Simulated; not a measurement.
# ZrTiO4: properties of a relaxed candidate

The task, for ZrTiO4: see how the gap depends on the level of theory.

Program: an electronic-structure code. Level of theory: DFT PBE, scalar-relativistic, plane waves, PAW, unless a step names another level. These are calculated values, not measurements.

1 further run of the same task is left out (set aside as unsound or not needed). Runs told in other sessions of the task aren't counted.

### Step 1. The structure to begin with

The structure is tetragonal, space group I-4m2 (No. 119). The conventional cell has a = 3.917 Å, b = 3.917 Å, c = 10.252 Å, α = 90.00°, β = 90.00°, γ = 90.00°. Around Zr (site symmetry -4m2) lie 6 O at 2.04 to 2.19 Å. Around Ti (site symmetry -4m2) lie 6 O at 1.98 to 1.99 Å. O (site symmetry 2mm) is surrounded by 1 Ti at 1.98 Å and 2 Zr at 2.04 Å. O (site symmetry 2mm) is surrounded by 2 Ti at 1.99 Å and 1 Zr at 2.19 Å.

As a file:

```cif
data_structure
_symmetry_space_group_name_H-M 'P 1'
_symmetry_Int_Tables_number 1
_cell_length_a 5.8264
_cell_length_b 5.8264
_cell_length_c 5.8264
_cell_angle_alpha 140.717
_cell_angle_beta 140.717
_cell_angle_gamma 56.766
_cell_volume 78.64
loop_
_atom_site_label
_atom_site_type_symbol
_atom_site_fract_x
_atom_site_fract_y
_atom_site_fract_z
_atom_site_occupancy
Zr1 Zr 0.75000 0.25000 0.50000 1
Ti1 Ti 0.00000 0.00000 0.00000 1
O1 O 0.19354 0.19354 0.00000 1
O2 O 0.96329 0.46329 0.50000 1
O3 O 0.53671 0.03671 0.50000 1
O4 O 0.80646 0.80646 0.00000 1
```

The cell was relaxed beforehand at this level, from a generated guess; it is a trial structure. At a tolerance of 0.02 Å it has space group I-4m2 (No. 119); it has 13.11 Å³/atom, an uncorrected energy of -3.20 eV/atom over the elements and, on its mesh, gap 2.22 eV.

### Step 2. The same geometry with r2SCAN

input.yaml reads:

```yaml
crystal:
  lattice:
    - [-1.9584361, 1.9584361, 5.1259942]
    - [1.9584361, -1.9584361, 5.1259942]
    - [1.9584361, 1.9584361, -5.1259942]
  atoms:
    - { symbol: Zr, position: [0.75, 0.25, 0.5] }
    - { symbol: Ti, position: [0.0, 0.0, 0.0] }
    - { symbol: O, position: [0.19354, 0.19354, 0.0] }
    - { symbol: O, position: [0.963287, 0.463287, 0.5] }
    - { symbol: O, position: [0.536713, 0.036713, 0.5] }
    - { symbol: O, position: [0.80646, 0.80646, 0.0] }
basis:
  ecutwfc: 500
kpoints:
  mp_grid: { grid: [10, 10, 10] }
  band_path:
    path:
      - [[0.0, 0.0, 0.0], [0.0, 0.0, 0.5], [0.25, 0.25, 0.25], [0.0, 0.5, 0.0], [0.0, 0.0, 0.0], [0.5, 0.5, -0.5], [0.28649241, 0.71350759, -0.28649241]]
      - [[-0.28649241, 0.28649241, 0.28649241], [0.0, 0.0, 0.0]]
      - [[0.0, 0.0, 0.5], [-0.07298483, 0.07298483, 0.5]]
      - [[0.5, 0.5, -0.07298483], [0.5, 0.5, -0.5]]
    npoints: 14
hamiltonian:
  xc: r2scan
scf:
  occupations: { method: gaussian, width: 0.02 }
  n_extra_bands: 15
output:
  forces: true
  stress: true
  eigenvalues: true
  populations: true
  dos: { projected: true, de: 0.02, nscf_kmesh: { grid: [15, 15, 15] } }
  bader: true
```

Started as:

```sh
dft run input.yaml --threads 4 --pin off --max-ram 8192MiB --backend cpu --events-out ev --progress --plain --runs-dir out
```

The program printed:

```text
Warning: RAYON_NUM_THREADS=4 ignored (pool sized by the plan → 4); use --threads N
basis.fft_grid_basis auto: the FFT boxes are laid along the combinations [[1, 0, 1], [0, 1, 1], [0, 0, 1]] of the cell's own vectors, 3.917, 3.917 and 5.826 Å long. The dense box has 30×30×45 points. Along the cell's own vectors, as sized, it would have 45×45×45, 2.25 times as many. Of the 8 symmetry operations that the crystal satisfies within crystal.symmetry.tolerance (time reversal apart; of a slab, those that keep its plane) the dense box along the cell's own vectors carries 8, and the one as laid loses 6 of those. basis.fft_grid_basis: typed keeps the cell's own vectors: state it where this run's energies or levels are differenced outside the engine with another run's, or held beside a run that keeps those vectors.
scf.n_extra_bands = 15 over 24 filled bands (N_el = 48.0): the run solves 39 bands
Engine: dft, aarch64-unknown-linux-gnu
Pseudopotentials: kind: paw
Pseudopotential: Zr, paw, valence charge 12, recommended cutoff 500 eV (meta_gga), Zr.paw
Pseudopotential: Ti, paw, valence charge 12, recommended cutoff 500 eV (meta_gga), Ti.paw
Pseudopotential: O, paw, valence charge 6, recommended cutoff 500 eV (meta_gga), O.paw
Functional definition: r2SCAN
  parameter k0 = 0.174
  parameter k1 = 0.065
  parameter a1 = 4.9479
  exchange = r2scan_x(k0 = k0, k1 = k1, a1 = a1)
  correlation = r2scan_c
Crystal: 6 atoms, lattice volume = 78.642 Å³
Basis set: ecut = 500 eV, 2003 PW (Γ), FFT grids on a1+a3, a2+a3, a3, exchange–correlation on 120×120×180 points (64 copies of the dense FFT grid, shifted against one another)
Bands: 39, of which v1, the nominal top of the filled ones, is band 24 counted from 1 (23 counted from 0)
Symmetry: 8 space group operations
Space group: I-4m2 (ITA 119), of the structure as read, at distance tolerance 4.3e-5 Å
k-points: 102 of 1000 (time reversal used)
Non-local potential: Zr, projectors of the file, l = 0: 3, l = 1: 2, l = 2: 2, l = 3: 2
Non-local potential: Ti, projectors of the file, l = 0: 3, l = 1: 2, l = 2: 3, l = 3: 1
Non-local potential: O, projectors of the file, l = 0: 2, l = 1: 2, l = 2: 1
PAW form: soft (Blöchl's): semilocal exchange-correlation on the pseudo side does not see the compensation charge
PAW frozen core: Zr, regenerated for the run's functional (the file was generated under x = pbe(κ = 0.804, μ = 0.2195149727645171), c = pbe(β = 0.06672455060314922))
PAW frozen core: Ti, regenerated for the run's functional (the file was generated under x = pbe(κ = 0.804, μ = 0.2195149727645171), c = pbe(β = 0.06672455060314922))
PAW frozen core: O, regenerated for the run's functional (the file was generated under x = pbe(κ = 0.804, μ = 0.2195149727645171), c = pbe(β = 0.06672455060314922))
PAW one-centre angular grid: Zr, 590 points (default); XC on 160 Gauss nodes
PAW one-centre angular grid: Ti, 590 points (default); XC on 160 Gauss nodes
PAW one-centre angular grid: O, 302 points (default); XC on 160 Gauss nodes
Initial density: superposition of atomic densities (neutral atoms: chi_scale 0, normalization atom), corrected by the library's trained network
Initial wavefunctions: pseudopotential atomic-orbital guess
Functional: x = r2scan, c = r2scan; τ floored in thin density (d = 2e-4 eV/Å³)
SCF iter   1: F=—  HF=-8984.157122 eV  |F-HF|=—  |Δ(HF+E_count)|=         —  Δρ=2.00e-2  dr2=3.91e-1  dr2_τ=3.66e-1  ethr=1.77e-3  ⟨swp⟩=6.0  Hψ=16753  notcnv=0  defer=283
preconditioner: auto → Resta (q_TF=auto, 2.513 Å⁻¹)  ε∞=3.1  [insulator: Δε(μ)=3.096 eV  Ē_g=17.791 eV  σ=0.020 eV  W_gap=1.00  n_scr=24 (ndim 8)  ℏωp=25.8 eV  f_vac=0.120  D(μ)=0.00/eV (n_scr^D=0)  ε∞_Penn≈3.1]
SCF iter   2: F=—  HF=-8984.220403 eV  |F-HF|=—  |Δ(HF+E_count)|=   6.33e-2  Δρ=1.23e-2  dr2=8.36e-2  dr2_τ=2.52e-2  ethr=8.14e-4  ⟨swp⟩=3.0  Hψ=8059  notcnv=0  defer=713
SCF iter   3: F=—  HF=-8984.207487 eV  |F-HF|=—  |Δ(HF+E_count)|=   1.29e-2  Δρ=3.84e-3  dr2=8.37e-3  dr2_τ=7.52e-4  ethr=1.74e-4  ⟨swp⟩=2.2  Hψ=5285  notcnv=0  defer=713
SCF iter   4: F=—  HF=-8984.206856 eV  |F-HF|=—  |Δ(HF+E_count)|=   6.31e-4  Δρ=1.51e-3  dr2=1.28e-3  dr2_τ=2.40e-4  ethr=1.74e-5  ⟨swp⟩=2.0  Hψ=6020  notcnv=0  defer=713
SCF iter   5: F=—  HF=-8984.206745 eV  |F-HF|=—  |Δ(HF+E_count)|=   1.12e-4  Δρ=4.20e-4  dr2=1.09e-4  dr2_τ=1.34e-5  ethr=2.67e-6  ⟨swp⟩=2.0  Hψ=5192  notcnv=0  defer=713
SCF iter   6: F=—  HF=-8984.206763 eV  |F-HF|=—  |Δ(HF+E_count)|=   1.83e-5  Δρ=2.25e-4  dr2=4.79e-5  dr2_τ=2.48e-6  ethr=2.26e-7  ⟨swp⟩=2.0  Hψ=5327  notcnv=0  defer=713
SCF iter   7: F=—  HF=-8984.206756 eV  |F-HF|=—  |Δ(HF+E_count)|=   6.97e-6  Δρ=4.10e-5  dr2=1.83e-6  dr2_τ=9.76e-8  ethr=9.98e-8  ⟨swp⟩=1.0  Hψ=3973  notcnv=0  defer=713
SCF iter   8: F=—  HF=-8984.206756 eV  |F-HF|=—  |Δ(HF+E_count)|=   1.28e-8  Δρ=1.70e-5  dr2=2.88e-7  dr2_τ=1.66e-8  ethr=3.81e-9  ⟨swp⟩=2.1  Hψ=5403  notcnv=0  defer=713
SCF iter   9: F=-8984.206756 eV  HF=-8984.206756 eV  |F-HF|=7.26e-8  |Δ(HF+E_count)|=   3.95e-9  Δρ=9.66e-6  dr2=9.27e-8  dr2_τ=1.51e-9  ethr=2.08e-10  ⟨swp⟩=9.7  Hψ=17507  notcnv=0
SCF 1 converged in 9 iterations: F = -8984.206756 eV  dr2 = 9.27e-8
NSCF: frozen V_eff on 130 k-points
NSCF: frozen V_eff on 288 k-points
SCF converged after 9 iterations
Free energy (F): -8984.206756 eV
Harris-Foulkes:  -8984.206756 eV  (|F-HF|=7.26e-8)
Internal energy: -8984.206756 eV  (E = F + TS)
E sigma→0 (E₀):  -8984.206756 eV
Fermi energy:    8.115185 eV
--- Per-component energies (eV) ---
  E_band       = -449.131540
  E_kinetic    = 1310.556657
  E_local      = -3492.056962  (includes V_loc(G=0)·N_el)
  E_nonlocal   = 265.321925
  E_hartree    = 1294.975061
  E_xc         = -545.180367
  E_vxc        = -771.184282  (∫ρ·V_xc dr)
  E_paw        = -4662.731044  (= ΣΔE_a)
  E_vpaw       = -401.018558  (= ΣTr[D̂ρ^β])
  E_aug_tail   = 0.004309  (compensation charges beyond the density's cutoff)
  E_vtau       = 49.296046  (kinetic-family band-sum trace: ∫τ·v_τ [+ j·A + Jᵃ·Aᵃ] dr)
  E_ewald      = -3154.550373
  E_core_change = -0.545962  (= ΣΔE_core)
  E_smearing   = -0.000000  (= −TS)
  E_closure    = -0.000000  (closes the sum)
  Σ components = -8984.206756   (vs F -8984.206756, Δ=0.00e0)
--- Forces (eV/Å), atoms counted from 1 ---
  atom   1  Zr    -0.00000000     0.00000000    -0.00000000
  atom   2  Ti    -0.00000000     0.00000000     0.00000000
  atom   3  O      0.00000000     0.00000000    -0.11640462
  atom   4  O      0.00000000     0.00000000    -0.02642602
  atom   5  O      0.00000000     0.00000000     0.02642602
  atom   6  O     -0.00000000     0.00000000     0.11640462
  max |Σ_I F_I| component: 4.16e-17 eV/Å
--- Stress (GPa, compression-positive) ---
       -3.495909       0.000000       0.000000
        0.000000      -3.495909       0.000000
        0.000000       0.000000      -3.879634
  P = ⅓ Tr σ = -3.6238 GPa (-36.238 kbar)
--- Band table (eV; the first three rows and the last of 102) ---
  k-point 0: bands = ["-52.0648", "-42.1330", "-27.3092", "-27.1490", "-27.1490", "-19.6485", "-19.5646", "-19.5646", "-11.6234", "-10.9405", "-10.6939", "-10.0289", "2.5438", "3.1047", "3.1047", "3.4538", "4.7369", "4.7369", "4.9489", "5.7946", "5.7951", "5.7951", "6.3598", "6.3598", "9.4009", "10.7324", "10.7324", "11.3967", "11.6481", "12.2608", "13.2462", "13.7965", "13.7965", "15.4485", "16.2252", "18.1130", "19.7931", "22.2737", "22.2737"]
  k-point 1: bands = ["-52.0645", "-42.1315", "-27.3086", "-27.1546", "-27.1545", "-19.6650", "-19.6079", "-19.5817", "-11.5102", "-10.8494", "-10.6306", "-10.0043", "2.4931", "2.8920", "3.0263", "3.5782", "4.4733", "4.8113", "5.0760", "5.5785", "5.5899", "5.8730", "5.9947", "6.4280", "9.6877", "10.4712", "10.5597", "11.6817", "12.1432", "12.4066", "13.3658", "13.5232", "13.6529", "15.6607", "16.2772", "18.5202", "19.7317", "21.3367", "22.6444"]
  k-point 2: bands = ["-52.0639", "-42.1275", "-27.3069", "-27.1692", "-27.1689", "-19.7375", "-19.7168", "-19.5948", "-11.2098", "-10.6096", "-10.4669", "-9.9388", "2.3563", "2.5904", "2.9117", "3.7044", "4.0265", "4.7824", "4.9336", "5.0882", "5.2178", "5.3715", "6.0474", "6.5728", "10.1136", "10.2720", "10.5086", "12.1803", "12.5819", "12.6841", "13.0833", "13.2574", "14.5545", "15.9135", "16.2938", "19.2544", "19.7657", "20.2421", "23.0371"]
  k-point 101: bands = ["-52.0647", "-42.1333", "-27.3036", "-27.1491", "-27.1491", "-19.6751", "-19.5639", "-19.5639", "-11.2480", "-11.2005", "-10.4798", "-10.3551", "2.7583", "3.1341", "3.1511", "3.1511", "4.6698", "4.6698", "5.1262", "5.5918", "5.5918", "5.6833", "6.6003", "6.6003", "9.4675", "10.7034", "10.7034", "11.2924", "11.5829", "12.1173", "13.7434", "13.7434", "14.3439", "15.3501", "16.2478", "16.6071", "22.3414", "22.6763", "22.8076"]
--- Löwdin populations: 6 sites ---
  site symbol       q [e]
     0     Zr     10.4413
     1     Ti     10.5256
     2      O      6.6939
     3      O      6.7259
     4      O      6.7259
     5      O      6.6939
  spilling = 0.004031 (of n_electrons = 48.000000)
--- Bader charges: 6 sites ---
  site symbol  charge [e]  shift [e]
     0     Zr      2.6903     0.0012
     1     Ti      2.3741     0.0027
     2      O     -1.2919     0.0011
     3      O     -1.2404     0.0008
     4      O     -1.2404     0.0008
     5      O     -1.2919     0.0011
  estimated error of the sums over rays = 3.8e-4 e
```

Run time: 63 s. Hardware: 4 threads of Arm Neoverse V2, shared host; peak memory 1 GiB.

Site by site:

```
atom  Löwdin electrons  Bader charge (e)  Bader volume (Å³)
 Zr1             10.44             +2.69               10.5
 Ti2             10.53             +2.37                7.2
  O3              6.69             -1.29               15.1
  O4              6.73             -1.24               15.4
  O5              6.73             -1.24               15.4
  O6              6.69             -1.29               15.1
```

The Löwdin counts miss 0.19 of the 48 electrons, which the atomic orbitals do not span, so they are no charges.

From bands.tsv, the levels nearest the gap at the path's corners, in eV from the valence-band top:

```
point  band 21  band 22  band 23  band 24  band 25  band 26  band 27  band 28
    Γ    -1.03    -1.03    -0.47    -0.47     2.57     3.90     3.90     4.57
    X    -2.08    -2.07    -0.60     0.00     3.58     3.87     4.36     5.29
    P    -1.92    -1.33    -0.98    -0.06     3.70     3.76     4.45     4.90
    N    -1.69    -1.04    -0.90    -0.80     3.59     3.76     3.96     4.86
    Γ    -1.03    -1.03    -0.47    -0.47     2.57     3.90     3.90     4.57
    M    -1.24    -1.15    -0.23    -0.23     2.64     3.87     3.87     4.46
    S    -1.37    -1.15    -0.85    -0.83     3.58     3.72     3.91     4.91
   S0    -1.37    -1.15    -0.85    -0.83     3.58     3.72     3.91     4.91
    Γ    -1.03    -1.03    -0.47    -0.47     2.57     3.90     3.90     4.57
    X    -2.08    -2.07    -0.60     0.00     3.58     3.87     4.36     5.29
    R    -1.99    -1.80    -0.61    -0.03     3.54     3.82     4.32     5.29
    G    -1.99    -1.80    -0.61    -0.03     3.54     3.82     4.32     5.29
    M    -1.24    -1.15    -0.23    -0.23     2.64     3.87     3.87     4.46
```

Highest filled and lowest empty level along the path:

```
distance (1/Å)  highest filled (eV)  lowest empty (eV)
          0.00                -0.47               2.57
          0.32                -0.33               3.07
          0.65                -0.19               3.38
          0.97                -0.03               3.54
          1.18                 0.00               3.58
          1.27                -0.02               3.61
          1.35                -0.05               3.66
          1.44                -0.06               3.70
          1.67                -0.11               3.56
          1.90                -0.32               3.36
          2.13                -0.71               3.51
          2.37                -0.77               3.57
          2.61                -0.62               3.36
          2.86                -0.51               2.87
          3.10                -0.47               2.57
          3.28                -0.41               2.58
          3.45                -0.31               2.61
          3.63                -0.24               2.63
          3.81                -0.27               2.69
          4.01                -0.51               3.01
          4.20                -0.67               3.38
          4.40                -0.83               3.58
          4.60                -0.84               3.61
          4.86                -0.60               3.38
          5.12                -0.50               2.80
          5.32                 0.00               3.58
          5.37                 0.00               3.58
          5.41                -0.01               3.57
          5.46                -0.02               3.55
          5.55                -0.07               3.51
          5.83                -0.28               3.35
          6.11                -0.41               3.14
          6.38                -0.24               2.66
```

States per cell in windows of 1 eV, from dos.tsv and pdos.tsv (zero at the valence-band top):

```csv
from,to,total,Zr 4d,Ti 3d,O 2p
-4,-3,5.94,0.59,0.80,4.35
-3,-2,4.73,0.32,0.43,3.83
-2,-1,5.46,0.17,0.28,4.80
-1,0,4.14,0.08,0.08,3.89
0,1,0.02,0.00,0.00,0.02
1,2,0.00,0.00,0.00,0.00
2,3,0.20,0.00,0.18,0.01
3,4,5.09,0.18,4.17,0.61
4,5,1.20,0.36,0.63,0.15
5,6,4.28,2.18,1.15,0.60
6,7,4.66,2.05,1.24,0.98
7,8,1.05,0.27,0.20,0.23
```

Below -4 eV lie 28 or so more states.

### Step 3. Seeking the band edges over the whole zone (r2SCAN)

input.yaml reads:

```yaml
crystal:
  lattice:
    - [-1.9584361, 1.9584361, 5.1259942]
    - [1.9584361, -1.9584361, 5.1259942]
    - [1.9584361, 1.9584361, -5.1259942]
  atoms:
    - { symbol: Zr, position: [0.75, 0.25, 0.5] }
    - { symbol: Ti, position: [0.0, 0.0, 0.0] }
    - { symbol: O, position: [0.19354, 0.19354, 0.0] }
    - { symbol: O, position: [0.963287, 0.463287, 0.5] }
    - { symbol: O, position: [0.536713, 0.036713, 0.5] }
    - { symbol: O, position: [0.80646, 0.80646, 0.0] }
basis:
  ecutwfc: 500
kpoints:
  mp_grid: { grid: [10, 10, 10] }
  band_path: { path: [VBM, CBM], npoints: 2 }
hamiltonian:
  xc: r2scan
scf:
  occupations: { method: gaussian, width: 0.02 }
output:
  forces: false
  stress: false
  eigenvalues: true
checkpoint:
  read: start.run
  write: ck
  compress: false
  write_wavefunctions: false
  write_every: 100000
```

Started as:

```sh
dft run input.yaml --threads 4 --pin off --max-ram 8192MiB --backend cpu --events-out ev --progress --plain --runs-dir out
```

The program printed, shortened:

```text
Warning: RAYON_NUM_THREADS=4 ignored (pool sized by the plan → 4); use --threads N
[...]
Pseudopotentials: kind: paw
Pseudopotential: Zr, paw, valence charge 12, recommended cutoff 500 eV (meta_gga), Zr.paw
Pseudopotential: Ti, paw, valence charge 12, recommended cutoff 500 eV (meta_gga), Ti.paw
Pseudopotential: O, paw, valence charge 6, recommended cutoff 500 eV (meta_gga), O.paw
Functional definition: r2SCAN
[...]
Crystal: 6 atoms, lattice volume = 78.642 Å³
[...]
NSCF: frozen V_eff on 30 k-points
NSCF: frozen V_eff on 30 k-points
NSCF: frozen V_eff on 30 k-points
NSCF: frozen V_eff on 30 k-points
NSCF: frozen V_eff on 20 k-points
NSCF: frozen V_eff on 8 k-points
NSCF: frozen V_eff on 7 k-points
NSCF: frozen V_eff on 7 k-points
NSCF: frozen V_eff on 3 k-points
NSCF: frozen V_eff on 3 k-points
SCF converged after 2 iterations
Free energy (F): -8984.206756 eV
[...]
E sigma→0 (E₀):  -8984.206756 eV
Fermi energy:    8.115228 eV
[...]
--- Band table (eV; the first three rows and the last of 102) ---
[...]
```

It took 15 s on 4 threads of Arm Neoverse V2, shared host; peak memory 0.65 GiB.

start.run is the saved state of the run that this one goes on from.

[end of part 1 of 4]
